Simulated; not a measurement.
# Pb⁺ in [Hg] 6p0.5 7p0.5: an all-electron calculation

Wanted: eigenvalues, radial structure and energy terms of the lead ion Pb+.

The numbers are computed with a radial shooting solver on a logarithmic mesh, Libxc functionals (scalar-relativistic Kohn-Sham, B86b exchange with PBE correlation, spin-polarised, spherical densities, point nucleus; open shells are filled with parallel spins first), except any that are marked as measured or tabulated.

### 1 Starting point

```
element       : lead (Z = 82)
charge        : +1
electrons     : 81
configuration : [Hg] 6p0.5 7p0.5
```

In the logs a row gives level, spin channel, occupation and eigenvalue; Etot, Ekin, Encl (electron-nucleus), Eh (Hartree) and Exc are energies, all in hartree; err is the last residual, it the number of iterations.

### 2 Self-consistent calculation

Input:

```text
Z 82
configuration [Hg] 6p0.5 7p0.5
relativity scalar-relativistic
functional b86_mgc,pbe
spin polarised
nucleus point
c 137.035999084
```

What it wrote:

```text
1s      1   1.0000       -3239.66283659
2s      1   1.0000        -579.74038352
2p      1   3.0000        -497.21929340
3s      1   1.0000        -139.45033656
3p      1   3.0000        -115.79441387
3d      1   5.0000         -91.69734743
4s      1   1.0000         -31.86080529
4p      1   3.0000         -24.11042182
4d      1   5.0000         -15.14751130
4f      1   7.0000          -5.25314349
5s      1   1.0000          -5.66707776
5p      1   3.0000          -3.52376040
5d      1   5.0000          -1.14653113
6s      1   1.0000          -0.78723224
6p      1   0.5000          -0.42961978
7p      1   0.5000          -0.14584422
1s      2   1.0000       -3239.66256419
2s      2   1.0000        -579.74033204
2p      2   3.0000        -497.21913984
3s      2   1.0000        -139.45019754
3p      2   3.0000        -115.79425314
3d      2   5.0000         -91.69721612
4s      2   1.0000         -31.86057202
4p      2   3.0000         -24.11016766
4d      2   5.0000         -15.14722107
4f      2   7.0000          -5.25280307
5s      2   1.0000          -5.66640281
5p      2   3.0000          -3.52302366
5d      2   5.0000          -1.14340833
6s      2   1.0000          -0.77306368
6p      2   0.0000          -0.41240314
7p      2   0.0000          -0.10822618
Etot -20882.97524563104
Ekin 23612.733667065564
Encl -52118.241927598676
Eh 8010.086471760025
Exc -387.5534568579586
err 6.693716249097986e-09
it 18
```

### 3 Radial structure

From the orbitals of this run (lengths in bohr):

```tsv
level	occupation	energy (eV)	<r>	outermost maximum (interpolated)	90 % within	nodes
1s up	1	-88156	0.01604	0.00984	0.0294	0
1s down	1	-88156	0.01604	0.00984	0.0294	0
2s up	1	-15775.5	0.06758	0.0571	0.105	1
2s down	1	-15775.5	0.06758	0.0571	0.105	1
2p up	3	-13530.0	0.06143	0.0476	0.100	0
2p down	3	-13530.0	0.06143	0.0476	0.100	0
3s up	1	-3794.6	0.1745	0.161	0.256	2
3s down	1	-3794.6	0.1745	0.161	0.256	2
3p up	3	-3150.9	0.1765	0.161	0.264	1
3p down	3	-3150.9	0.1765	0.161	0.264	1
3d up	5	-2495.2	0.1599	0.131	0.248	0
3d down	5	-2495.2	0.1599	0.131	0.248	0
4s up	1	-866.98	0.3842	0.362	0.550	3
4s down	1	-866.97	0.3842	0.362	0.550	3
4p up	3	-656.08	0.4099	0.382	0.594	2
4p down	3	-656.07	0.4099	0.382	0.594	2
4d up	5	-412.18	0.4310	0.388	0.641	1
4d down	5	-412.18	0.4310	0.388	0.641	1
5s up	1	-154.21	0.8535	0.789	1.22	4
5s down	1	-154.19	0.8535	0.789	1.22	4
4f up	7	-142.95	0.4538	0.350	0.720	0
4f down	7	-142.94	0.4538	0.350	0.720	0
5p up	3	-95.886	0.9771	0.882	1.41	3
5p down	3	-95.866	0.9769	0.882	1.41	3
5d up	5	-31.199	1.299	1.07	1.97	2
5d down	5	-31.114	1.295	1.07	1.96	2
6s up	1	-21.422	2.217	1.94	3.22	5
6s down	1	-21.036	2.209	1.93	3.21	5
6p up	0.5	-11.691	2.909	2.47	4.29	4
6p down	0	-11.222	2.906	2.46	4.29	4
7p up	0.5	-3.969	7.458	7.02	10.4	5
```

Radial density 4πr²ρ:

```tsv
r (bohr)	4πr²ρ (e/bohr)
0.000723	7.767
0.00120	16.08
0.00196	31.31
0.00325	56.61
0.00538	89.11
0.00884	112.7
0.0146	108.9
0.0242	104.5
0.0401	146.2
0.0659	139.6
0.109	132.0
0.180	119.1
0.296	89.73
0.491	64.98
0.812	26.11
1.34	12.22
2.21	2.824
3.65	0.3179
6.05	0.09345
9.93	0.04081
```

Slater integrals of the outer shells (eV):

```tsv
integral	shells	value
F0	7p, 7p	3.281
F2	7p, 7p	1.846
F0	7p, 6p	4.083
F2	7p, 6p	1.040
G0	7p, 6p	0.226
G2	7p, 6p	0.307
F0	7p, 6s	4.196
G1	7p, 6s	0.424
F0	7p, 5d	4.332
F2	7p, 5d	0.491
```

X-ray form factor f at sin θ/λ (1/Å): 0.05: 79.72, 0.15: 73.59, 0.25: 65.61, 0.4: 54.79, 0.6: 44.02, 1: 30.20, 1.5: 19.99.

### 4 Results

```
                        quantity                   value
                    total energy     -20882.9752 hartree
exchange-correlation share of it                  1.86 %
                            −T/E                  1.1307
          highest occupied level        7p up, -3.969 eV
    most extended occupied level  7p up, <r> = 7.46 bohr
 radius at density 0.001 e/bohr³               3.98 bohr
    maxima of the radial density                       5
```

What this shows: 7 principal shells are occupied and 5 maxima appear in the radial density; where shells overlap, one shows as a shoulder or not at all. −T/E is 1.131: with relativity the kinetic term as defined here no longer equals −E. This is not the tabulated ground configuration, so its levels and sizes aren't those of the ground state, and no measured value stands beside it.

Run time: the run behind this took 0.54 s (wall time) on one thread (processor not recorded).
